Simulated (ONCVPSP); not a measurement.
# An ONCV potential for Se, from input to tests

Aim: build the potential from the settings below, then test how well it stands in for the atom: other configurations, scattering, ghost states and the plane-wave cutoff that it needs.

Method: ONCVPSP 4.0.1.1 (patched build), PBE, scalar-relativistic.

## (1) The atom and the settings

The settings as typed:

```
element                 : selenium (Se, Z = 34)
type                    : optimised norm-conserving Vanderbilt (ONCV)
frozen core             : [Ne]
valence charge          : 24
reference configuration : 3s2 3p6 3d10 4s2 4p4
partial waves           : 3s+4s: rc 0.95 bohr, ncon 4, nbas 7, qcut 10.6 1/bohr, 2 projectors; 3p+4p: rc 1.10 bohr, ncon 3, nbas 7, qcut 11.5 1/bohr, 2 projectors; 3d: rc 0.95 bohr, ncon 5, nbas 9, qcut 19.3 1/bohr, 1 projector
local potential         : polynomial inside 0.70 bohr (lpopt 5, dvloc0 6 Ha)
core correction         : not asked for
```

## (2) Generating the potential

File Se.dat:

```
# ATOM AND REFERENCE CONFIGURATION
# atsym  z   nc   nv     iexc    psfile
  Se 34.00    3    5        4      upf
#
#   n    l    f
    1    0    2.00
    2    0    2.00
    2    1    6.00
    3    0    2.00
    3    1    6.00
    3    2   10.00
    4    0    2.00
    4    1    4.00
#
# PSEUDOPOTENTIAL AND OPTIMIZATION
# lmax
    2
#
#   l,   rc,      ep,       ncon, nbas, qcut
    0    0.95    0.00    4    7   10.60
    1    1.10    0.00    3    7   11.50
    2    0.95    0.00    5    9   19.30
#
# LOCAL POTENTIAL
# lloc, lpopt,  rc(5),   dvloc0
    4    5    0.70    6.00
#
# VANDERBILT-KLEINMAN-BYLANDER PROJECTORs
# l, nproj, debl
    0    2    1.80
    1    2    0.80
    2    1    2.90
#
# MODEL CORE CHARGE
# icmod, fcfact, rcfact
    0    0.00    0.00
#
# LOG DERIVATIVE ANALYSIS
# epsh1, epsh2, depsh
   -9.00    5.00    0.04
#
# OUTPUT GRID
# rlmax, drl
    6.00    0.01
#
# TEST CONFIGURATIONS
# ncnf
    4
# nvcnf
#   n    l    f
    5
    3    0    2.00
    3    1    6.00
    3    2   10.00
    4    0    2.00
    4    1    3.00
#
    5
    3    0    2.00
    3    1    6.00
    3    2   10.00
    4    0    2.00
    4    1    2.00
#
    5
    3    0    2.00
    3    1    6.00
    3    2   10.00
    4    0    2.00
    4    1    1.00
#
    5
    3    0    1.00
    3    1    6.00
    3    2   10.00
    4    0    2.00
    4    1    4.00
#
```

Launch:

```bash
$ oncvpsp.x < Se.dat > Se.out
```

Output in Se.out (without the consistency checks and plot data):

```text
ONCVPSP  (Optimized Norm-Conservinng Vanderbilt PSeudopotential)
scalar-relativistic version 4.0.1.1, modified

#   n    l    f        energy (Ha)
    1    0    2.00    -4.5955541E+02
    2    0    2.00    -5.9063462E+01
    2    1    6.00    -5.1949331E+01
    3    0    2.00    -7.8464607E+00
    3    1    6.00    -5.6219110E+00
    3    2   10.00    -1.9523039E+00
    4    0    2.00    -6.3530042E-01
    4    1    4.00    -2.3929200E-01

Reference configufation results
  iterations    24
  all-electron total energy (Ha)   -2.42996348D+03

Begin loop to  construct optimized pseudo wave functions
and semi-local pseudopoentials for all angular momenta

Calculating optimized projector #   1

 for l=   0

    Fraction of norm inside rc  0.945896
    Optimizing pswf for qcut=  10.60 a_B^-1,  ecut=  56.14 Ha
    Residual kinetic energy error=  2.65D-04 Ha

    Energy error per electron        Cutoff
         Ha          eV             Ha
         0.01000     0.27211       33.74
         0.00100     0.02721       48.68
         0.00010     0.00272      106.57
         0.00001     0.00027      148.96

Calculating optimized projector #   2

 for l=   0

    Fraction of norm inside rc  0.064636
    Optimizing pswf for qcut=  10.60 a_B^-1,  ecut=  56.14 Ha
    Residual kinetic energy error=  3.21D-04 Ha

    Energy error per electron        Cutoff
         Ha          eV             Ha
         0.01000     0.27211       19.89
         0.00100     0.02721       48.83
         0.00010     0.00272       88.42
         0.00001     0.00027      174.12

Calculating optimized projector #   1

 for l=   1

    Fraction of norm inside rc  0.968489
    Optimizing pswf for qcut=  11.51 a_B^-1,  ecut=  66.24 Ha
    Residual kinetic energy error=  1.41D-05 Ha

    Energy error per electron        Cutoff
         Ha          eV             Ha
         0.01000     0.27211       45.08
         0.00100     0.02721       53.62
         0.00010     0.00272       60.41
         0.00001     0.00027       74.70

Calculating optimized projector #   2

 for l=   1

    Fraction of norm inside rc  0.055882
    Optimizing pswf for qcut=  11.51 a_B^-1,  ecut=  66.24 Ha
    Residual kinetic energy error=  6.60D-06 Ha

    Energy error per electron        Cutoff
         Ha          eV             Ha
         0.01000     0.27211       37.10
         0.00100     0.02721       48.56
         0.00010     0.00272       57.60
         0.00001     0.00027       64.88

Calculating optimized projector #   1

 for l=   2

    Fraction of norm inside rc  0.858986
    Optimizing pswf for qcut=  19.30 a_B^-1,  ecut= 186.28 Ha
    Residual kinetic energy error=  5.50D-07 Ha

    Energy error per electron        Cutoff
         Ha          eV             Ha
         0.01000     0.27211      121.39
         0.00100     0.02721      142.43
         0.00010     0.00272      158.68
         0.00001     0.00027      171.46

Construct Vanderbilt / Kleinmman-Bylander projectors

B matrix Hermiticity error, ll=   0
   1   2    1.6889E-03

  Orthonormal projector coefficients  1.8277E+01  3.2098E+00

B matrix Hermiticity error, ll=   1
   1   2    8.7340E-04

  Orthonormal projector coefficients -5.2357E+00 -9.5413E-01

Pseudoatom total energy -368.094659

Diagnostic tests using Vanderbilt-Kleinman-Bylander pseudopotentials
  1 or more projectors used as specified by nproj input data

   l    rcore       rmatch      e in        delta e   norm test  slope test

   0   0.9526895   0.9816152  -7.8464607   0.0000276   1.0003430   1.0003212
   0   0.9526895   0.9816152  -0.6353004   0.0000352   1.0001028   1.0000791

   1   1.1063713   1.1399631  -5.6219110  -0.0000649   1.0004369   1.0004155
   1   1.1063713   1.1399631  -0.2392920   0.0000161   1.0000611   1.0000610

   2   0.9526895   0.9816152  -1.9523039  -0.0000251   0.9999862   1.0000276

 Testing for bound ghosts
   n   l    E NL Schr. Eq   E Basis Diag.   E Cutoff

   1   0       -7.846433       -7.846425    209.51
   2   0       -0.635265       -0.467979    209.51

   2   1       -5.621976       -5.621927    183.52
   3   1       -0.239276       -0.080185    183.52

   3   2       -1.952329       -1.951608    380.34

 Testing for highly-localized positive-energy ghosts
       l    <radius>/rc     E Basis Diag.   E Cutoff

Test configuration 0

   n   l     f        eae           eps        diff
   1   0  2.0000 -459.55540933
   2   0  2.0000  -59.06346228
   2   1  6.0000  -51.94933099
   3   0  2.0000   -7.84646070   -7.84643308    2.76D-05
   3   1  6.0000   -5.62191104   -5.62197590   -6.49D-05
   3   2 10.0000   -1.95230395   -1.95232905   -2.51D-05
   4   0  2.0000   -0.63530042   -0.63526524    3.52D-05
   4   1  4.0000   -0.23929200   -0.23927589    1.61D-05

    Total energies and differences
      AE_ref= -2.42996348D+03  AE_tst= -2.42996348D+03  dif=  0.00D+00
      PS_ref= -3.68094659D+02  PS_tst= -3.68094659D+02  dif=  4.60D-12
      PSP excitation error= -4.60D-12

Test configuration 1

   n   l     f        eae           eps        diff
   1   0  2.0000 -459.94626711
   2   0  2.0000  -59.45124352
   2   1  6.0000  -52.33751397
   3   0  2.0000   -8.23244357   -8.23247164   -2.81D-05
   3   1  6.0000   -6.00783338   -6.00780797    2.54D-05
   3   2 10.0000   -2.33760164   -2.33760600   -4.36D-06
   4   0  2.0000   -0.98705246   -0.98701678    3.57D-05
   4   1  3.0000   -0.56618812   -0.56615940    2.87D-05

    Total energies and differences
      AE_ref= -2.42996348D+03  AE_tst= -2.42956493D+03  dif=  3.99D-01
      PS_ref= -3.68094659D+02  PS_tst= -3.67696068D+02  dif=  3.99D-01
      PSP excitation error= -4.04D-05

Test configuration 2

   n   l     f        eae           eps        diff
   1   0  2.0000 -460.40626776
   2   0  2.0000  -59.90500246
   2   1  6.0000  -52.79205652
   3   0  2.0000   -8.68249154   -8.68270876   -2.17D-04
   3   1  6.0000   -6.45771085   -6.45756133    1.50D-04
   3   2 10.0000   -2.78616712   -2.78619034   -2.32D-05
   4   0  2.0000   -1.38307407   -1.38304731    2.68D-05
   4   1  2.0000   -0.93578866   -0.93574091    4.78D-05

    Total energies and differences
      AE_ref= -2.42996348D+03  AE_tst= -2.42881713D+03  dif=  1.15D+00
      PS_ref= -3.68094659D+02  PS_tst= -3.66948195D+02  dif=  1.15D+00
      PSP excitation error= -1.20D-04

Test configuration 3

   n   l     f        eae           eps        diff
   1   0  2.0000 -460.92534538
   2   0  2.0000  -60.41417354
   2   1  6.0000  -53.30244946
   3   0  2.0000   -9.18567668   -9.18625905   -5.82D-04
   3   1  6.0000   -6.96057891   -6.96028145    2.97D-04
   3   2 10.0000   -3.28692252   -3.28702561   -1.03D-04
   4   0  2.0000   -1.81255605   -1.81255400    2.05D-06
   4   1  1.0000   -1.33821102   -1.33813729    7.37D-05

    Total energies and differences
      AE_ref= -2.42996348D+03  AE_tst= -2.42768273D+03  dif=  2.28D+00
      PS_ref= -3.68094659D+02  PS_tst= -3.65813675D+02  dif=  2.28D+00
      PSP excitation error= -2.38D-04

Test configuration 4

   n   l     f        eae           eps        diff
   1   0  2.0000 -460.67980936
   2   0  2.0000  -60.06636068
   2   1  6.0000  -52.96255414
   3   0  1.0000   -8.72078544   -8.74490682   -2.41D-02
   3   1  6.0000   -6.48795947   -6.49464193   -6.68D-03
   3   2 10.0000   -2.79853873   -2.81084333   -1.23D-02
   4   0  2.0000   -1.09061020   -1.09137980   -7.70D-04
   4   1  4.0000   -0.63515303   -0.63534062   -1.88D-04

    Total energies and differences
      AE_ref= -2.42996348D+03  AE_tst= -2.42169117D+03  dif=  8.27D+00
      PS_ref= -3.68094659D+02  PS_tst= -3.59808422D+02  dif=  8.29D+00
      PSP excitation error= -1.39D-02
```

It took 4.2 s on 1 thread of Neoverse-N1, shared host.

All-electron and pseudo partial waves u(r) = r·R(r), from the program's wave files:

| r (bohr) | 3p AE | 3p PS | 3d AE | 3d PS |
| --- | --- | --- | --- | --- |
| 0.055 | -0.5255 | 0.0413 | 0.0571 | 0.0117 |
| 0.110 | -0.7510 | 0.1587 | 0.2615 | 0.0850 |
| 0.165 | -0.4578 | 0.3375 | 0.5347 | 0.2534 |
| 0.220 | 0.0544 | 0.5555 | 0.7943 | 0.5071 |
| 0.275 | 0.5606 | 0.7860 | 0.9996 | 0.7990 |
| 0.330 | 0.9590 | 1.0030 | 1.1403 | 1.0671 |
| 0.385 | 1.2236 | 1.1841 | 1.2204 | 1.2604 |
| 0.440 | 1.3661 | 1.3135 | 1.2502 | 1.3561 |
| 0.495 | 1.4116 | 1.3832 | 1.2416 | 1.3614 |
| 0.550 | 1.3879 | 1.3938 | 1.2059 | 1.3037 |
| 0.605 | 1.3187 | 1.3527 | 1.1524 | 1.2149 |
| 0.660 | 1.2222 | 1.2710 | 1.0877 | 1.1193 |
| 0.715 | 1.1120 | 1.1623 | 1.0171 | 1.0292 |
| 0.770 | 0.9974 | 1.0399 | 0.9441 | 0.9473 |
| 0.825 | 0.8847 | 0.9150 | 0.8712 | 0.8717 |
| 0.880 | 0.7777 | 0.7958 | 0.8003 | 0.8003 |
| 0.935 | 0.6787 | 0.6873 | 0.7324 | 0.7324 |
| 0.990 | 0.5887 | 0.5915 | 0.6682 | 0.6682 |
| 1.045 | 0.5082 | 0.5084 | 0.6080 | 0.6081 |
| 1.100 | 0.4368 | 0.4366 | 0.5522 | 0.5522 |
| 1.155 | 0.3741 | 0.3740 | 0.5006 | 0.5006 |
| 1.210 | 0.3195 | 0.3194 | 0.4532 | 0.4532 |
| 1.265 | 0.2722 | 0.2721 | 0.4099 | 0.4099 |
| 1.320 | 0.2314 | 0.2313 | 0.3703 | 0.3703 |
| 1.375 | 0.1964 | 0.1963 | 0.3343 | 0.3343 |
| 1.430 | 0.1663 | 0.1662 | 0.3015 | 0.3015 |

## (3) The configuration tests of the same run

Excitation and ionisation energies from 3s2 3p6 3d10 4s2 4p4, with the error of the potential.

```tsv
valence configuration	charge	ΔE all-electron (eV)	error AE − PS (meV)
3s2 3p6 3d10 4s2 4p3	+1	10.845	-1.1
3s2 3p6 3d10 4s2 4p2	+2	31.194	-3.3
3s2 3p6 3d10 4s2 4p1	+3	62.062	-6.5
3s1 3p6 3d10 4s2 4p4	+1	225.102	-378
```

## (4) Scattering by logarithmic derivatives

Taken from the files of the generation run. The phase is arctan(r·R′/R) of the radial function R, unwrapped, with energies in Ha. A pole is an energy at which the radial function vanishes at the test radius. The pseudo phase is shifted by a multiple of π to meet the all-electron one at the reference energy. Levels narrower than the energy grid can be missing from the poles. The last column is the largest difference on the grid between −0.5 and +0.5 Ha.

| channel | radius (bohr) | reference (Ha) | poles AE | poles PS | window around the reference with phases within 0.05 rad (Ha) | largest difference near zero (rad) |
| --- | --- | --- | --- | --- | --- | --- |
| s | 0.96 | -0.64 | -6.65 | -6.65 | the whole range | 0.000 |
| p | 1.12 | -0.24 | -5.09 | -5.09 | the whole range | 0.000 |
| d | 0.96 | -1.95 | -0.56 | -0.54 | below 2.8 | 0.010 |

Phases (rad) along the scan:

| E (Ha) | d AE | d PS | p AE | p PS |
| --- | --- | --- | --- | --- |
| -8.96 | 1.208 | 1.210 | 1.194 | 1.194 |
| -8.24 | 1.179 | 1.182 | 1.131 | 1.131 |
| -7.52 | 1.143 | 1.146 | 1.010 | 1.010 |
| -6.80 | 1.096 | 1.099 | 0.660 | 0.660 |
| -6.08 | 1.029 | 1.034 | -0.754 | -0.754 |
| -5.36 | 0.929 | 0.935 | -1.477 | -1.477 |
| -4.64 | 0.760 | 0.768 | -1.670 | -1.670 |
| -3.92 | 0.431 | 0.443 | -1.770 | -1.770 |
| -3.20 | -0.209 | -0.199 | -1.846 | -1.846 |
| -2.48 | -0.901 | -0.900 | -1.919 | -1.919 |
| -1.76 | -1.282 | -1.282 | -2.002 | -2.003 |
| -1.04 | -1.482 | -1.480 | -2.110 | -2.110 |
| -0.32 | -1.608 | -1.603 | -2.263 | -2.263 |
| 0.40 | -1.703 | -1.694 | -2.498 | -2.498 |
| 1.12 | -1.787 | -1.772 | -2.866 | -2.866 |
| 1.84 | -1.872 | -1.847 | -3.345 | -3.346 |
| 2.56 | -1.969 | -1.928 | -3.774 | -3.776 |
| 3.28 | -2.091 | -2.023 | -4.061 | -4.063 |
| 4.00 | -2.259 | -2.146 | -4.240 | -4.242 |
| 4.72 | -2.510 | -2.313 | -4.357 | -4.360 |

## (5) Plane-wave cutoff and ghosts

Read off the output, the cutoffs (Ha) at which the residual kinetic energy of the hardest occupied pseudo-wave falls to 1 and 0.1 mHa per electron: 142 Ha and 159 Ha.

The program's own ghost test: no bound ghost flagged; no localised positive-energy state flagged.

Cutoff (Ha) at which the first wave of each channel reaches a given error (Ha per electron):

| error | s | p | d |
| --- | --- | --- | --- |
| 1.0e-02 | 33.7 | 45.1 | 121.4 |
| 3.2e-03 | 42.3 | 49.7 | 132.4 |
| 1.0e-03 | 48.7 | 53.6 | 142.4 |
| 3.2e-04 | 54.9 | 57.3 | 151.0 |
| 1.0e-04 | 106.6 | 60.4 | 158.7 |
| 3.2e-05 | 133.3 | 63.8 | 165.8 |
| 1.0e-05 | 149.0 | 74.7 | 171.5 |

## (6) Outcome

```
                                                quantity                               value
  cutoffs for 1 and 0.1 mHa per electron, occupied waves                   142 Ha and 159 Ha
                                            bound ghosts                          none found
                                          GHOST(+) flags                  none at low energy
                            largest test error (AE − PS)  -378 meV, for 3s1 3p6 3d10 4s2 4p4
largest phase difference near zero energy, channels read                           0.010 rad
```

**Reading.** By total energies transferability is fair for so large an energy: the largest error is 378 meV on 225.1 eV, for 3s1 3p6 3d10 4s2 4p4. That test lies far up in energy; among those under 40 eV, nearer to bonding, the largest error is 3.3 meV. It counts as very hard, with 142 Ha needed at the looser tolerance. At the looser tolerance the 3d wave is the slowest; 3p needs 54 Ha. It is free of bound ghosts as far as tested. Near zero energy the phases of the channels with partial waves agree within 0.010 rad. These are tests on the free atom; a crystal test is still owed.
